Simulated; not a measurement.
# C₂HCr (sextet): geometry and frequencies at several levels

Wanted for C₂HCr (sextet): geometry and frequencies at several levels. Spin multiplicity 6.

Program: an electronic-structure code. Level of theory: the levels named in each step. These are calculated values, not measurements.

**1. The structure to begin with**

Bond lengths: C1–C2 1.212 Å, C2–Cr3 1.924 Å, C1–H4 1.057 Å. Angles: C1–C2–Cr3 180.0°, C2–C1–H4 180.0°.

As a file:

```xyz
4

C     0.0000    0.0000   -0.8231
C     0.0000    0.0000    0.3892
Cr    0.0000    0.0000    2.3134
H     0.0000    0.0000   -1.8796
```

**2. A rough first relaxation, PBE-D4/def2-SVP**

Input file input.yaml:

```yaml
crystal:
  periodic: [false, false, false]
  atoms:
    - { symbol: C, position_ang: [0.0, 0.0, -0.82306] }
    - { symbol: C, position_ang: [0.0, 0.0, 0.38919] }
    - { symbol: Cr, position_ang: [0.0, 0.0, 2.31344] }
    - { symbol: H, position_ang: [0.0, 0.0, -1.87957] }
magnetization:
  spin_polarized: true
  initial_magnetization: 5
basis:
  gaussian: { orbitals: def2-SVP }
hamiltonian:
  xc: pbe
  dispersion: d4
relax:
  f_tol: 0.03
  max_steps: 200
```

The run is started by

```sh
$ dft run input.yaml --threads 2 --pin off --max-ram 5120MiB --backend cpu --events-out ev --progress --plain --runs-dir out
```

Standard output, shortened:

```text
Warning: RAYON_NUM_THREADS=2 ignored (pool sized by the plan → 2); use --threads N
[...]
Functional definition: PBE
[...]
771 factors; their error is unknown
[...]
mean field -30494.34479569 eV, -1120.6465014325 hartree, gradient 1.3e-5 eV, S^2 8.772973; 6 other end points of the search recorded, 0 dependent functions left out
[...]
reference -30494.34484873 eV, -1120.6465033813 hartree; 21, 16 occupied and 43, 48 virtual orbitals, 771 factors
relax step   1: F+E_penalty+E_count = -30494.42701912 eV  Δ(F+E_penalty+E_count) = +0.000e0 eV  max|allowed force component| = 2.484e0 eV/Å  Δτ_max = 0.0000 Å  (187 SCF iters, accepted)
[...]
relax step   3: F+E_penalty+E_count = -30494.48276361 eV  Δ(F+E_penalty+E_count) = -1.051e-3 eV  max|allowed force component| = 4.283e-2 eV/Å  Δτ_max = 0.0061 Å  (39 SCF iters, accepted)
[...]
relax step   4: F+E_penalty+E_count = -30494.48281059 eV  Δ(F+E_penalty+E_count) = -4.698e-5 eV  max|allowed force component| = 9.998e-3 eV/Å  Δτ_max = 0.0017 Å  (29 SCF iters, accepted)
771 factors; their error is unknown
[...]
mean field -30494.40095935 eV, -1120.6485654086 hartree, gradient 1.5e-5 eV, S^2 8.774065; 7 other end points of the search recorded, 0 dependent functions left out
[...]
reference -30494.40101253 eV, -1120.6485673629 hartree; 21, 16 occupied and 43, 48 virtual orbitals, 771 factors
Total energy: -30494.48286377 eV, -1120.6515753407 hartree
Atom 0 at    -0.000000    -0.000000    -0.835362 Å, force    -0.000000     0.000000     0.002439 eV/Å
Atom 1 at    -0.000000    -0.000000     0.405425 Å, force     0.000000     0.000000    -0.009998 eV/Å
Atom 2 at     0.000000     0.000000     2.348331 Å, force    -0.000000    -0.000000     0.004902 eV/Å
Atom 3 at     0.000000     0.000000    -1.918394 Å, force     0.000000    -0.000000     0.002657 eV/Å
Dipole moment:     0.000000     0.000000     0.722670 e Å
```

It took 34 s on 2 threads of Intel Xeon at 2.50GHz (Skylake/Cascade Lake), shared host; peak memory 0.16 GiB.

Step by step:

| step | E - E(step 1) (eV) | largest force component (eV/Å) |
| --- | --- | --- |
| 1 | 0.0000 | 2.4842 |
| 2 | -0.0547 | 0.2388 |
| 3 | -0.0557 | 0.0428 |
| 4 | -0.0558 | 0.0100 |

Step 1 is the start.

Before: Bond lengths: C1–C2 1.212 Å, C2–Cr3 1.924 Å, C1–H4 1.057 Å. Angles: C1–C2–Cr3 180.0°, C2–C1–H4 180.0°.

After: Bond lengths: C1–C2 1.241 Å, C2–Cr3 1.943 Å, C1–H4 1.083 Å. Angles: C1–C2–Cr3 180.0°, C2–C1–H4 180.0°.

**3. Relaxation, HF/STO-3G**

Input file input.yaml:

```yaml
crystal:
  periodic: [false, false, false]
  atoms:
    - { symbol: C, position_ang: [0.0, 0.0, -0.8353618] }
    - { symbol: C, position_ang: [0.0, 0.0, 0.40542475] }
    - { symbol: Cr, position_ang: [0.0, 0.0, 2.34833145] }
    - { symbol: H, position_ang: [0.0, 0.0, -1.9183944] }
magnetization:
  spin_polarized: true
  initial_magnetization: 5
basis:
  gaussian: { orbitals: STO-3G }
hamiltonian:
  xc: hf
relax:
  f_tol: 0.002
  max_steps: 150
```

The run is started by

```sh
$ dft run input.yaml --threads 2 --pin off --max-ram 5120MiB --backend cpu --events-out ev --progress --plain --runs-dir out
```

Standard output, shortened:

```text
Warning: RAYON_NUM_THREADS=2 ignored (pool sized by the plan → 2); use --threads N
[...]
Functional definition: HF
[...]
432 factors; integrals over basis functions are off by at most 3.3e-5 eV
[...]
mean field -30140.26034584 eV, -1107.6341379075 hartree, gradient 2.0e-6 eV, S^2 9.096139; 10 other end points of the search recorded, 0 dependent functions left out
[...]
reference -30140.26034584 eV, -1107.6341379075 hartree; 21, 16 occupied and 8, 13 virtual orbitals, 432 factors
relax step   1: F+E_penalty+E_count = -30140.26034584 eV  Δ(F+E_penalty+E_count) = +0.000e0 eV  max|allowed force component| = 5.819e0 eV/Å  Δτ_max = 0.0000 Å  (1085 SCF iters, accepted)
[...]
relax step   5: F+E_penalty+E_count = -30140.54252299 eV  Δ(F+E_penalty+E_count) = -3.706e-3 eV  max|allowed force component| = 5.065e-2 eV/Å  Δτ_max = 0.0036 Å  (56 SCF iters, accepted)
[...]
relax step   6: F+E_penalty+E_count = -30140.54253249 eV  Δ(F+E_penalty+E_count) = -9.503e-6 eV  max|allowed force component| = 1.815e-3 eV/Å  Δτ_max = 0.0003 Å  (57 SCF iters, accepted)
432 factors; integrals over basis functions are off by at most 3.2e-5 eV
[...]
mean field -30140.54253249 eV, -1107.6445080757 hartree, gradient 9.0e-6 eV, S^2 8.756083; 8 other end points of the search recorded, 0 dependent functions left out
[...]
reference -30140.54253249 eV, -1107.6445080757 hartree; 21, 16 occupied and 8, 13 virtual orbitals, 432 factors
Total energy: -30140.54253249 eV, -1107.6445080757 hartree
Atom 0 at    -0.000000    -0.000000    -0.843968 Å, force    -0.000000     0.000000    -0.001815 eV/Å
Atom 1 at    -0.000000    -0.000000     0.336554 Å, force     0.000000     0.000000     0.001489 eV/Å
Atom 2 at     0.000000     0.000000     2.414200 Å, force    -0.000000    -0.000000     0.000141 eV/Å
Atom 3 at     0.000000     0.000000    -1.906786 Å, force     0.000000    -0.000000     0.000185 eV/Å
Dipole moment:    -0.000000     0.000000     0.741934 e Å
```

Run time: 37 s. Hardware: 2 threads of Intel Xeon at 2.50GHz (Skylake/Cascade Lake), shared host; peak memory 0.094 GiB.

The steps of the relaxation:

```csv
step,E - E(step 1) (eV),largest force component (eV/Å)
1,0.0000,5.8190
2,-0.2252,2.4791
3,-0.2492,3.1034
4,-0.2785,1.0567
5,-0.2822,0.0507
6,-0.2822,0.0018
```

Step 1 is the start.

Before: Bond lengths: C1–C2 1.241 Å, C2–Cr3 1.943 Å, C1–H4 1.083 Å. Angles: C1–C2–Cr3 180.0°, C2–C1–H4 180.0°.

After: Bond lengths: C1–C2 1.181 Å, C2–Cr3 2.078 Å, C1–H4 1.063 Å. Angles: C1–C2–Cr3 180.0°, C2–C1–H4 180.0°.

**4. Frequencies, HF/STO-3G**

Input file input.yaml:

```yaml
crystal:
  periodic: [false, false, false]
  atoms:
    - { symbol: C, position_ang: [0.0, 0.0, -0.84396812] }
    - { symbol: C, position_ang: [0.0, 0.0, 0.33655362] }
    - { symbol: Cr, position_ang: [0.0, 0.0, 2.41420028] }
    - { symbol: H, position_ang: [0.0, 0.0, -1.90678578] }
magnetization:
  spin_polarized: true
  initial_magnetization: 5
basis:
  gaussian: { orbitals: STO-3G }
hamiltonian:
  xc: hf
phonons: {}
```

The run is started by

```sh
$ dft run input.yaml --threads 2 --pin off --max-ram 5120MiB --backend cpu --events-out ev --progress --plain --runs-dir out
```

Standard output, shortened:

```text
Warning: RAYON_NUM_THREADS=2 ignored (pool sized by the plan → 2); use --threads N
[...]
Functional definition: HF
[...]
431 factors; integrals over basis functions are off by at most 6.8e-5 eV
[...]
mean field -30140.54247969 eV, -1107.6445061350 hartree, gradient 9.1e-6 eV, S^2 8.756087; 5 other end points of the search recorded, 0 dependent functions left out
[...]
reference -30140.54247969 eV, -1107.6445061350 hartree; 21, 16 occupied and 8, 13 virtual orbitals, 431 factors
[...]
431 factors; integrals over basis functions are off by at most 6.8e-5 eV
mean field -30140.54245158 eV, -1107.6445051022 hartree, gradient 2.9e-6 eV, S^2 8.756087; 0 other end points of the search recorded, 0 dependent functions left out
[...]
reference -30140.54245158 eV, -1107.6445051022 hartree; 21, 16 occupied and 8, 13 virtual orbitals, 431 factors
[...]
431 factors; integrals over basis functions are off by at most 6.8e-5 eV
[...]
reference -30140.54232120 eV, -1107.6445003106 hartree; 21, 16 occupied and 8, 13 virtual orbitals, 431 factors
[...]
431 factors; integrals over basis functions are off by at most 6.8e-5 eV
mean field -30140.54232158 eV, -1107.6445003246 hartree, gradient 3.0e-6 eV, S^2 8.756097; 0 other end points of the search recorded, 0 dependent functions left out
[...]
reference -30140.54232158 eV, -1107.6445003246 hartree; 21, 16 occupied and 8, 13 virtual orbitals, 431 factors
Total energy: -30140.54247969 eV, -1107.6445061350 hartree
Atom 0 at     0.000000     0.000000    -0.843968 Å, force     0.000000     0.000000    -0.001936 eV/Å
Atom 1 at     0.000000     0.000000     0.336554 Å, force    -0.000000    -0.000000     0.001574 eV/Å
Atom 2 at     0.000000     0.000000     2.414200 Å, force     0.000000    -0.000000     0.000175 eV/Å
Atom 3 at     0.000000     0.000000    -1.906786 Å, force    -0.000000    -0.000000     0.000186 eV/Å
Dipole moment:    -0.000000    -0.000000     0.741932 e Å
Vibrations: 223.27 223.27 490.01 954.06 954.06 2505.66 3922.26 cm⁻¹, zero-point energy 0.574828 eV
```

Wall time 38 s (2 threads of Intel Xeon at 2.50GHz (Skylake/Cascade Lake), shared host); peak memory 0.096 GiB.

Harmonic frequencies (cm⁻¹; negative: imaginary): 223, 223, 490, 954, 954, 2506, 3922.

**5. Relaxation, HF/def2-SVP**

Input file input.yaml:

```yaml
crystal:
  periodic: [false, false, false]
  atoms:
    - { symbol: C, position_ang: [0.0, 0.0, -0.8353618] }
    - { symbol: C, position_ang: [0.0, 0.0, 0.40542475] }
    - { symbol: Cr, position_ang: [0.0, 0.0, 2.34833145] }
    - { symbol: H, position_ang: [0.0, 0.0, -1.9183944] }
magnetization:
  spin_polarized: true
  initial_magnetization: 5
basis:
  gaussian: { orbitals: def2-SVP }
hamiltonian:
  xc: hf
relax:
  f_tol: 0.002
  max_steps: 150
```

The run is started by

```sh
$ dft run input.yaml --threads 2 --pin off --max-ram 5120MiB --backend cpu --events-out ev --progress --plain --runs-dir out
```

Standard output, shortened:

```text
Warning: RAYON_NUM_THREADS=2 ignored (pool sized by the plan → 2); use --threads N
[...]
Functional definition: HF
[...]
798 factors; integrals over basis functions are off by at most 4.2e-4 eV
[...]
mean field -30459.68006714 eV, -1119.3725961549 hartree, gradient 2.0e-5 eV, S^2 8.948935; 5 other end points of the search recorded, 0 dependent functions left out
[...]
reference -30459.68006714 eV, -1119.3725961549 hartree; 21, 16 occupied and 43, 48 virtual orbitals, 798 factors
relax step   1: F+E_penalty+E_count = -30459.68006714 eV  Δ(F+E_penalty+E_count) = +0.000e0 eV  max|allowed force component| = 3.941e0 eV/Å  Δτ_max = 0.0000 Å  (388 SCF iters, accepted)
[...]
relax step   4: F+E_penalty+E_count = -30459.82679151 eV  Δ(F+E_penalty+E_count) = -7.979e-5 eV  max|allowed force component| = 4.799e-2 eV/Å  Δτ_max = 0.0019 Å  (52 SCF iters, accepted)
[...]
relax step   5: F+E_penalty+E_count = -30459.82680375 eV  Δ(F+E_penalty+E_count) = -1.224e-5 eV  max|allowed force component| = 2.226e-4 eV/Å  Δτ_max = 0.0006 Å  (37 SCF iters, accepted)
798 factors; integrals over basis functions are off by at most 2.6e-4 eV
[...]
mean field -30459.82680375 eV, -1119.3779886256 hartree, gradient 2.6e-5 eV, S^2 8.812943; 7 other end points of the search recorded, 0 dependent functions left out
[...]
reference -30459.82680375 eV, -1119.3779886256 hartree; 21, 16 occupied and 43, 48 virtual orbitals, 798 factors
Total energy: -30459.82680375 eV, -1119.3779886256 hartree
Atom 0 at    -0.000000     0.000000    -0.855331 Å, force     0.000000     0.000000     0.000223 eV/Å
Atom 1 at    -0.000000     0.000000     0.355295 Å, force    -0.000000    -0.000000    -0.000222 eV/Å
Atom 2 at     0.000000    -0.000000     2.421853 Å, force    -0.000000     0.000000     0.000041 eV/Å
Atom 3 at     0.000000    -0.000000    -1.921817 Å, force    -0.000000    -0.000000    -0.000041 eV/Å
Dipole moment:     0.000000    -0.000000     0.720089 e Å
```

It took 53 s on 2 threads of Intel Xeon at 2.50GHz (Skylake/Cascade Lake), shared host; peak memory 0.16 GiB.

The steps of the relaxation:

| step | energy from step 1 (eV) | largest force component (eV/Å) |
| --- | --- | --- |
| 1 | 0.0000 | 3.9413 |
| 2 | -0.1266 | 1.3197 |
| 3 | -0.1466 | 0.1221 |
| 4 | -0.1467 | 0.0480 |
| 5 | -0.1467 | 0.0002 |

Step 1 is the start.

Before: Bond lengths: C1–C2 1.241 Å, C2–Cr3 1.943 Å, C1–H4 1.083 Å. Angles: C1–C2–Cr3 180.0°, C2–C1–H4 180.0°.

After: Bond lengths: C1–C2 1.211 Å, C2–Cr3 2.067 Å, C1–H4 1.066 Å. Angles: C1–C2–Cr3 180.0°, C2–C1–H4 180.0°.

**6. Frequencies, HF/def2-SVP**

Input file input.yaml:

```yaml
crystal:
  periodic: [false, false, false]
  atoms:
    - { symbol: C, position_ang: [0.0, 0.0, -0.85533094] }
    - { symbol: C, position_ang: [0.0, 0.0, 0.35529468] }
    - { symbol: Cr, position_ang: [0.0, 0.0, 2.42185276] }
    - { symbol: H, position_ang: [0.0, 0.0, -1.9218165] }
magnetization:
  spin_polarized: true
  initial_magnetization: 5
basis:
  gaussian: { orbitals: def2-SVP }
hamiltonian:
  xc: hf
phonons: {}
```

The run is started by

```sh
$ dft run input.yaml --threads 2 --pin off --max-ram 5120MiB --backend cpu --events-out ev --progress --plain --runs-dir out
```

Standard output, shortened:

```text
Warning: RAYON_NUM_THREADS=2 ignored (pool sized by the plan → 2); use --threads N
[...]
Functional definition: HF
[...]
796 factors; integrals over basis functions are off by at most 4.1e-4 eV
[...]
mean field -30459.82680261 eV, -1119.3779885837 hartree, gradient 1.6e-5 eV, S^2 8.812937; 4 other end points of the search recorded, 0 dependent functions left out
[...]
reference -30459.82680261 eV, -1119.3779885837 hartree; 21, 16 occupied and 43, 48 virtual orbitals, 796 factors
[...]
796 factors; integrals over basis functions are off by at most 4.1e-4 eV
mean field -30459.82678160 eV, -1119.3779878118 hartree, gradient 2.2e-6 eV, S^2 8.812947; 0 other end points of the search recorded, 0 dependent functions left out
[...]
reference -30459.82678160 eV, -1119.3779878118 hartree; 21, 16 occupied and 43, 48 virtual orbitals, 796 factors
[...]
796 factors; integrals over basis functions are off by at most 4.1e-4 eV
[...]
reference -30459.82666736 eV, -1119.3779836134 hartree; 21, 16 occupied and 43, 48 virtual orbitals, 796 factors
[...]
796 factors; integrals over basis functions are off by at most 4.1e-4 eV
[...]
mean field -30459.82666879 eV, -1119.3779836661 hartree, gradient 2.3e-6 eV, S^2 8.812949; 0 other end points of the search recorded, 0 dependent functions left out
[...]
reference -30459.82666879 eV, -1119.3779836661 hartree; 21, 16 occupied and 43, 48 virtual orbitals, 796 factors
Total energy: -30459.82680261 eV, -1119.3779885837 hartree
Atom 0 at     0.000000     0.000000    -0.855331 Å, force    -0.000000     0.000000     0.000269 eV/Å
Atom 1 at     0.000000     0.000000     0.355295 Å, force    -0.000000    -0.000000    -0.000279 eV/Å
Atom 2 at     0.000000     0.000000     2.421853 Å, force     0.000000    -0.000000     0.000050 eV/Å
Atom 3 at     0.000000     0.000000    -1.921817 Å, force     0.000000     0.000000    -0.000040 eV/Å
Dipole moment:    -0.000000     0.000000     0.720090 e Å
Vibrations: 229.81 229.81 447.55 819.09 819.09 2088.93 3591.74 cm⁻¹, zero-point energy 0.509948 eV
```

It took 75 s on 2 threads of Intel Xeon at 2.50GHz (Skylake/Cascade Lake), shared host; peak memory 0.16 GiB.

Harmonic frequencies (cm⁻¹; negative: imaginary): 230, 230, 448, 819, 819, 2089, 3592.

(Continued in part 2 of 2.)
